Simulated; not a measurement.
# C2H7FSSi, SMILES C[SiH2]C(F)S: vertical spin-state energies

Computed with the DFT code, driven from Python.

The cells in order, each with its output:

```python
import warnings

import dft as az
```

```python
GEOMETRY = """
C    -1.23900    0.66130    0.68240
Si    0.41480    0.82480   -0.04540
C     0.94160   -0.73820   -0.86480
F     0.12220   -1.11260   -1.77660
S     1.15100   -2.07210    0.35040
H    -2.01580    0.44080   -0.09760
H    -1.30690   -0.03930    1.47190
H    -1.56300    1.68190    1.08790
H     0.43320    1.95800   -0.99120
H     1.36560    1.24630    1.05240
H     1.91760   -0.60590   -1.34820
H    -0.14420   -2.30020    0.51290
"""
```

```python
warnings.simplefilter("ignore", az.DeckWarning)
```

```python
mol = az.Crystal.molecule()
for line in GEOMETRY.strip().splitlines():
    symbol, *xyz = line.split()
    mol = mol.atom(symbol, [float(v) for v in xyz])

calc = (
    mol.calculation()
    .basis(gaussian="cc-pVDZ")
    .functional("hf")
)
found = {}
for unpaired in [0, 2, 4]:
    report = calc.spin("collinear", total=unpaired).run(threads=1).report
    s = unpaired / 2
    found[unpaired] = report["free_energy_ev"]
    print(f"2S+1 = {unpaired + 1}: E = {found[unpaired]:.5f} eV, <S^2> = {abs(report['mean_field']['state']['spin_squared']):.3f} (pure state {s * (s + 1):.2f})")
lowest = min(found, key=found.get)
for unpaired, e in found.items():
    print(f"multiplicity {unpaired + 1}: {23.060548 * (e - found[lowest]):.1f} kcal/mol above the lowest")
```

    2S+1 = 1: E = -23556.64873 eV, <S^2> = 0.000 (pure state 0.00)
    2S+1 = 3: E = -23551.14140 eV, <S^2> = 2.020 (pure state 2.00)
    2S+1 = 5: E = -23543.99534 eV, <S^2> = 6.022 (pure state 6.00)
    multiplicity 1: 0.0 kcal/mol above the lowest
    multiplicity 3: 127.0 kcal/mol above the lowest
    multiplicity 5: 291.8 kcal/mol above the lowest

In order: multiplicity 1 (+0.00 eV), multiplicity 3 (+5.51 eV) and multiplicity 5 (+12.65 eV), all at the one geometry.

What to keep in mind:
- Total energies depend on the basis set; only differences at equal settings carry meaning.
- The geometry is a force-field or estimated start, not a minimum of this method, and the basis set is short of its limit. All parts are taken at fixed geometry, without zero-point energy.
- Hartree-Fock leaves correlation out, so it favours high-spin states too much.
- The whole script took 48 s on 1 thread of Arm Neoverse V2 (shared host), peak memory 0.46 GiB.
